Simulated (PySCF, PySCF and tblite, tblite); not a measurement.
# C9H8N2: a path driven as rotation about a bond, and NMR exchange, part 3 of 3

PySCF and tblite. Atoms count from 0.

### Step 13. Shieldings, end: PBE0/pcseg-1

What the job is given:

```
{"job": {"kind": "nmr", "xc": "PBE0", "basis": "pcseg-1", "pop": false}, "charge": 0, "multiplicity": 1}
C      3.235904    -0.197542     1.053853
C      1.917153     0.162288     0.448344
C      1.888672     1.415599    -0.242868
N      1.884299     2.404643    -0.823793
N      0.938283    -0.641142     0.525058
C     -0.340456    -0.394209     0.075546
C     -1.014336    -1.435662    -0.567051
C     -2.317478    -1.261706    -0.984859
C     -2.978081    -0.067511    -0.739815
C     -2.324202     0.958020    -0.076977
C     -1.011621     0.805279     0.324035
H      4.005262    -0.232059     0.282832
H      3.158252    -1.166049     1.539611
H      3.529363     0.557440     1.782987
H     -0.487734    -2.359095    -0.753377
H     -2.825978    -2.064695    -1.497719
H     -4.001621     0.060127    -1.058396
H     -2.837247     1.886694     0.124548
H     -0.505978     1.598329     0.856702
```

Log:

```text
coarse grid: 16864 points
cycle   1  E = -456.4658047980  dE =  2.018e+00  |g| = 5.383e-01  |ddm| = 4.975e+00
cycle   2  E = -456.2782105577  dE =  1.876e-01  |g| = 1.072e+00  |ddm| = 1.670e+00
cycle   3  E = -456.5353788826  dE = -2.572e-01  |g| = 1.658e-01  |ddm| = 1.084e+00
cycle   4  E = -456.5410908354  dE = -5.712e-03  |g| = 6.229e-02  |ddm| = 1.920e-01
cycle   5  E = -456.5418172412  dE = -7.264e-04  |g| = 2.769e-02  |ddm| = 7.776e-02
cycle   6  E = -456.5419865273  dE = -1.693e-04  |g| = 6.820e-03  |ddm| = 3.228e-02
cycle   7  E = -456.5419975645  dE = -1.104e-05  |g| = 2.064e-03  |ddm| = 1.099e-02
cycle   8  E = -456.5419986253  dE = -1.061e-06  |g| = 6.554e-04  |ddm| = 2.949e-03
final grid: 165832 points
cycle   9  E = -456.6055365343  dE = -4.592e-05  |g| = 7.658e-03  |ddm| = 5.580e-02
cycle  10  E = -456.6055344834  dE =  2.051e-06  |g| = 8.403e-03  |ddm| = 1.926e-02
cycle  11  E = -456.6055516350  dE = -1.715e-05  |g| = 2.259e-03  |ddm| = 1.075e-02
cycle  12  E = -456.6055528360  dE = -1.201e-06  |g| = 3.831e-04  |ddm| = 2.511e-03
cycle  13  E = -456.6055528646  dE = -2.865e-08  |g| = 1.296e-04  |ddm| = 4.483e-04
cycle  14  E = -456.6055528673  dE = -2.668e-09  |g| = 7.934e-05  |ddm| = 1.780e-04
cycle  15  E = -456.6055528686  dE = -1.311e-09  |g| = 2.255e-05  |ddm| = 8.838e-05
cycle  16  E = -456.6055528687  dE = -1.261e-10  |g| = 4.625e-06  |ddm| = 3.133e-05
converged SCF energy = -456.6055528687

GIAO shielding tensors (ppm)
atom      isotropic    diamagn.    paramagn.     s11        s22        s33       span
  0 C      165.831     245.968     -80.136    146.651    150.636    200.207     53.555
  1 C       53.694     258.182    -204.489    -23.908     52.859    132.130    156.038
  2 C       84.052     266.828    -182.776    -27.758    -11.118    291.033    318.792
  3 N      -30.317     339.196    -369.514   -173.561   -159.603    242.212    415.774
  4 N     -126.577     334.974    -461.551   -440.613   -153.792    214.673    655.286
  5 C       43.028     259.145    -216.117    -45.097     25.953    148.228    193.325
  6 C       66.339     250.731    -184.392    -26.438     48.347    177.106    203.544
  7 C       62.174     255.056    -192.882    -45.246     46.021    185.747    230.993
  8 C       63.964     255.497    -191.532    -43.122     47.186    187.829    230.950
  9 C       62.460     254.873    -192.412    -43.002     45.833    184.550    227.552
 10 C       74.053     255.926    -181.873    -13.310     57.088    178.380    191.691
 11 H       29.166      26.180       2.986     26.410     27.500     33.588      7.178
 12 H       29.193      27.899       1.293     25.493     27.722     34.363      8.870
 13 H       29.346      26.438       2.908     25.865     28.242     33.930      8.065
 14 H       24.401      32.427      -8.027     20.738     24.047     28.417      7.679
 15 H       24.125      29.742      -5.617     20.920     24.498     26.957      6.037
 16 H       24.325      29.449      -5.124     21.166     24.805     27.005      5.839
 17 H       24.209      30.979      -6.770     20.845     24.367     27.417      6.571
 18 H       24.587      35.088     -10.501     20.547     23.987     29.226      8.679
```

It took 32 s on 1 thread of Arm Neoverse V2, shared host.

Key values: HOMO -6.98 eV, LUMO -2.26 eV; dipole 1.92 D.

### Step 14. Second level: PBE0/pcseg-1 + D3(BJ)

What the job is given:

```
{"job": {"smiles": "CC(C#N)=Nc1ccccc1", "charge": 0, "mult": 1, "motion": "rotation", "what": "imine", "atoms": [1, 4], "drives": [{"terms": [["t", [0, 1, 4, 5], 0.5], ["t", [2, 1, 4, 5], 0.5]], "by": 180, "n": 12}], "study": "path", "level": {"kind": "nmr", "xc": "PBE0", "basis": "pcseg-1", "wide": true}, "fields": [60, 80, 250], "first": 5, "seed": 500, "kind": "pathvar"}, "charge": 0, "multiplicity": 1}
C      2.282194    -0.497416     0.918008
C      2.039012     0.599502    -0.081439
C      3.216723     1.289716    -0.496803
N      4.189902     1.809658    -0.804140
N      0.935262     0.993598    -0.559532
C     -0.297075     0.422237    -0.345523
C     -0.552434    -0.921741    -0.628987
C     -1.834114    -1.422985    -0.506803
C     -2.868140    -0.606981    -0.079900
C     -2.619123     0.727808     0.201951
C     -1.350185     1.248528     0.054134
H      2.779842    -1.335541     0.429700
H      1.340431    -0.838276     1.343687
H      2.937726    -0.137485     1.710069
H      0.251163    -1.552560    -0.981503
H     -2.023392    -2.460688    -0.740027
H     -3.865448    -1.006507     0.025028
H     -3.423729     1.369594     0.529193
H     -1.145989     2.286861     0.266187
```

Log:

```text
stationary points (kcal/mol above the start)
  n  kind          group   xTB      DFT    lowest mode
  0  minimum      C1       0.00     0.00      54.9
  1  saddle       Cs      10.15    18.47    -227.5
  2  minimum      C1      -0.88    -1.66      46.0

GFN2-xTB energies: T/K, barrier G, reaction G (kcal/mol), k forward, k back (1/s)
 150.00     9.08    -0.96     0.0937     0.0037
 200.00     9.04    -0.98        277       23.7
 250.00     9.01    -1.00   3.49e+04   4.69e+03
 298.15     8.98    -1.02   8.09e+05   1.46e+05
 350.00     8.96    -1.04   9.21e+06   2.07e+06
 400.00     8.95    -1.06   5.34e+07    1.4e+07
 500.00     8.96    -1.11   6.33e+08   2.07e+08

PBE0/pcSseg-1 + D3(BJ) energies: T/K, barrier G, reaction G (kcal/mol), k forward, k back (1/s)
 150.00    17.24    -1.69   1.18e-13   4.11e-16
 200.00    17.21    -1.70    3.3e-07   4.56e-09
 250.00    17.17    -1.72    0.00253   7.92e-05
 298.15    17.15    -1.74      0.834     0.0442
 350.00    17.13    -1.76       73.2       5.81
 400.00    17.12    -1.79   1.84e+03        195
 500.00    17.13    -1.83    1.7e+05   2.69e+04

PBE0/pcseg-1 + D3(BJ) energies: T/K, barrier G, reaction G (kcal/mol), k forward, k back (1/s)
 150.00    17.39    -1.74   7.25e-14   2.13e-16
 200.00    17.35    -1.75   2.29e-07   2.78e-09
 250.00    17.32    -1.77    0.00189   5.34e-05
 298.15    17.30    -1.79      0.653     0.0318
 350.00    17.28    -1.81       59.4       4.38
 400.00    17.27    -1.84   1.53e+03        152
 500.00    17.27    -1.89   1.47e+05   2.21e+04
```

Run time: 3.9 min. Hardware: 1 thread of Arm Neoverse V2, shared host; peak memory 1.1 GiB. This counts the runs that the step sums up.

Barriers by level (kcal/mol; entropies in cal/(mol K)). Zero-point and thermal terms come from xTB in every row. ΔG‡ leaves symmetry out; the rate counts equivalent paths (a factor of 0.5); effective ΔG‡, where given, is the barrier that would give that rate by Eyring's equation alone:

| level | ΔE‡ | with zero-point | ΔH‡ | ΔS‡ | ΔG‡ (298 K) | ΔE of reaction | k at 298 K (1/s) | effective ΔG‡ |
| --- | --- | --- | --- | --- | --- | --- | --- | --- |
| GFN2-xTB | 10.15 | 9.19 | 9.17 | 0.6 | 8.98 | -0.88 | 8.1e+05 | 9.39 |
| PBE0/pcSseg-1 + D3(BJ) | 18.32 | 17.36 | 17.34 | 0.6 | 17.15 | -1.61 | 0.83 | 17.56 |
| PBE0/pcseg-1 + D3(BJ) | 18.47 | 17.50 | 17.49 | 0.6 | 17.30 | -1.66 | 0.65 | 17.71 |

### Step 15. Summary of results

What follows sums up all 3 parts.

```
                               quantity                               value
       barrier (PBE0/pcSseg-1 + D3(BJ))  ΔE‡ 18.3, ΔG‡(298 K) 17.1 kcal/mol
                     barrier (GFN2-xTB)                   ΔE‡ 10.2 kcal/mol
                          rate at 298 K                            0.83 s⁻¹
                        end of the path        -1.6 kcal/mol from the start
stages that failed or stayed incomplete                                   1
```

In words: The saddle has a nearly straight angle, C1–N4–C5 (179°), which it lacks at the start: the motion passes through an in-plane inversion or a T-shaped form rather than a plain rotation or pyramidal inversion. The barrier is 18.3 kcal/mol at the DFT level (xTB: 10.2); with thermal terms and the count of paths the DFT value gives a rate of 0.83 s⁻¹ at 298 K. An error of 1.4 kcal/mol changes that rate tenfold. It was not proven that each saddle links the two ends. PBE0/pcseg-1 + D3(BJ) moves the barrier from 18.3 to 18.5 kcal/mol.
